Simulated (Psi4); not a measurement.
# B2PLYP/def2-TZVPP (density fitting for correlation) run of CH2Se (SMILES C=[Se])

Aim: the energy change on altering one bond length of CH2Se at B2PLYP/def2-TZVPP (density fitting for correlation), from 2 runs. 

The calculation is run with Psi4 1.11.

1 further run of the same task is left out (set aside as unsound or not needed).

## 1. Starting point

CH2Se has 4 atoms, charge 0, and is taken as a singlet. As SMILES, `C=[Se]`. Geometry: relaxed at PBE0-D4/def2-TZVP.

Bond lengths: C1–Se2 1.741 Å, C1–H3 1.087 Å, C1–H4 1.087 Å. Angles: Se2–C1–H3 121.8°, Se2–C1–H4 121.8°, H3–C1–H4 116.4°.

## 2. A single-point energy at B2PLYP/def2-TZVPP (density fitting for correlation)

ch2se.xyz reads:

```xyz
4
CH2Se
C     -0.129440    -0.027430    -0.068180
Se     1.384110     0.293380     0.729180
H     -0.586530    -1.013730    -0.053570
H     -0.668140     0.747780    -0.607410
```

ch2se_ase.py reads:

```python
import numpy as np
from ase.calculators.psi4 import Psi4
from ase.io import read

a = read('ch2se.xyz')
calc = Psi4(atoms=a, method='b2plyp', basis='def2-TZVPP', memory='2200MB', num_threads=1, charge=0, multiplicity=1, label='ch2se')
calc.psi4.set_options({'puream': True, 'e_convergence': 1e-09, 'd_convergence': 1e-08, 'scf_type': 'pk', 'dft_radial_points': 99, 'dft_spherical_points': 590, 'num_frozen_docc': 10})
a.calc = calc

print(f'energy: {a.get_potential_energy():.6f} eV')
```

Started as:

```bash
python ch2se_ase.py
```

ch2se.dat:

```text
[...]
  Running in c1 symmetry.
[...]
  Nuclear repulsion =   82.595050733865449
[...]
  Multiplicity = 1
[...]
  Nalpha       = 21
  Nbeta        = 21
[...]
    Number of basis functions: 107
[...]
   @RKS iter   1: -2439.66667684689537   -2.37053e+00   1.81738e-02 DIIS/ADIIS
[...]
   @RKS iter  11: -2440.27719600221008   -2.09184e-11   6.94466e-09 DIIS
[...]
    Orbital Energies [Eh]
    ---------------------
    Doubly Occupied:
       1A   -456.793089     2A    -59.134799     3A    -52.999253
       4A    -52.998130     5A    -52.996141     6A    -10.693839
       7A     -8.262584     8A     -6.120367     9A     -6.117847
      10A     -6.109416    11A     -2.324149    12A     -2.322908
      13A     -2.314941    14A     -2.312695    15A     -2.311166
      16A     -0.878725    17A     -0.686032    18A     -0.536695
      19A     -0.437972    20A     -0.342280    21A     -0.270703
[...]
  @RKS Final Energy: -2440.27719600221008
   => Energetics <=
    Nuclear Repulsion Energy =             82.5950507338654489
    One-Electron Energy =               -3560.5328731096819865
    Two-Electron Energy =                1082.0172446773381125
    DFT Exchange-Correlation Energy =     -44.3566183037316506
    Empirical Dispersion Energy =           0.0000000000000000
    VV10 Nonlocal Energy =                  0.0000000000000000
    Total Energy =                      -2440.2771960022100757
[...]
 Multipole Moments:
 ------------------------------------------------------------------------------------
     Multipole            Electronic (a.u.)      Nuclear  (a.u.)        Total (a.u.)
 ------------------------------------------------------------------------------------
 L = 1.  Multiply by 2.5417464519 to convert [e a0] to [Debye]
 Dipole X            :          5.4142863           -5.9909817           -0.5766954
 Dipole Y            :          1.1476249           -1.2698650           -0.1222401
 Dipole Z            :          2.8523405           -3.1561600           -0.3038195
 Magnitude           :                                                    0.6631942
[...]
```

Standard output:

```text
energy: -66407.227605 eV
```

Wall time 14 s (1 thread of AMD EPYC 7R43 (Zen 3), shared host); peak memory 0.83 GiB.

## 3. The distorted shape, same level

ch2se.in reads:

```
memory 2200 MB

molecule {
  0 1
  C     -0.060894     0.120477    -0.070371
  Se     1.452656     0.441287     0.726989
  H     -0.586530    -1.013730    -0.053570
  H     -0.599594     0.895687    -0.609601
  symmetry c1
  no_reorient
  no_com
}

set {
  puream               true
  e_convergence        1e-09
  d_convergence        1e-08
  scf_type             pk
  dft_radial_points    99
  dft_spherical_points 590
  num_frozen_docc      10
}

energy_value = energy("b2plyp/def2-TZVPP")
print_variables()
```

Started as:

```bash
psi4 -n 1 ch2se.in ch2se.out
```

ch2se.out:

```text
[...]
  Running in c1 symmetry.
[...]
  Nuclear repulsion =   81.828014549715860
[...]
  Multiplicity = 1
[...]
  Nalpha       = 21
  Nbeta        = 21
[...]
    Number of basis functions: 107
[...]
   @RKS iter   1: -2439.63619956373259   -2.38926e+00   1.82747e-02 ADIIS/DIIS
[...]
   @RKS iter  12: -2440.26305566266046    2.27374e-11   1.89403e-09 DIIS
[...]
    Orbital Energies [Eh]
    ---------------------
    Doubly Occupied:
       1A   -456.794277     2A    -59.135987     3A    -53.000398
       4A    -52.999340     5A    -52.997340     6A    -10.709008
       7A     -8.263778     8A     -6.121417     9A     -6.119111
      10A     -6.110666    11A     -2.325278    12A     -2.324038
      13A     -2.316057    14A     -2.314014    15A     -2.312423
      16A     -0.873039    17A     -0.673903    18A     -0.513691
      19A     -0.435955    20A     -0.342682    21A     -0.270641
[...]
  @RKS Final Energy: -2440.26305566266046
   => Energetics <=
    Nuclear Repulsion Energy =             81.8280145497158600
    One-Electron Energy =               -3559.0098781939154833
    Two-Electron Energy =                1081.2498496127277576
    DFT Exchange-Correlation Energy =     -44.3310416311889526
    Empirical Dispersion Energy =           0.0000000000000000
    VV10 Nonlocal Energy =                  0.0000000000000000
    Total Energy =                      -2440.2630556626604630
[...]
 Multipole Moments:
 ------------------------------------------------------------------------------------
     Multipole            Electronic (a.u.)      Nuclear  (a.u.)        Total (a.u.)
 ------------------------------------------------------------------------------------
 L = 1.  Multiply by 2.5417464519 to convert [e a0] to [Debye]
 Dipole X            :        -90.9475245           90.4022604           -0.5452641
 Dipole Y            :        -29.5980018           29.4959357           -0.1020661
 Dipole Z            :        -44.9495824           44.6584405           -0.2911418
 Magnitude           :                                                    0.6264934
[...]
```

Wall time 15 s (1 thread of AMD EPYC 7R43 (Zen 3), shared host); peak memory 0.78 GiB.

## 4. Outcome

At B2PLYP/def2-TZVPP (density fitting for correlation), 10 core orbitals frozen:

```
                                                         quantity           value
                                        first shape: total energy  -2440.42062 Eh
                   first shape: HOMO energy (SCF part's orbitals)        -7.37 eV
                   first shape: LUMO energy (SCF part's orbitals)        -1.43 eV
                 first shape: HOMO–LUMO gap (SCF part's orbitals)         5.94 eV
                                    distorted shape: total energy  -2440.40776 Eh
               distorted shape: HOMO energy (SCF part's orbitals)        -7.36 eV
               distorted shape: LUMO energy (SCF part's orbitals)        -1.42 eV
             distorted shape: HOMO–LUMO gap (SCF part's orbitals)         5.94 eV
energy change with the C1–H3 bond stretched from 1.087 to 1.250 Å        0.350 eV
```

In words: With the C1–H3 bond stretched from 1.087 to 1.250 Å the energy rises by 0.35 eV (8.1 kcal/mol). The first shape isn't relaxed at this level, so the change isn't measured from a minimum.
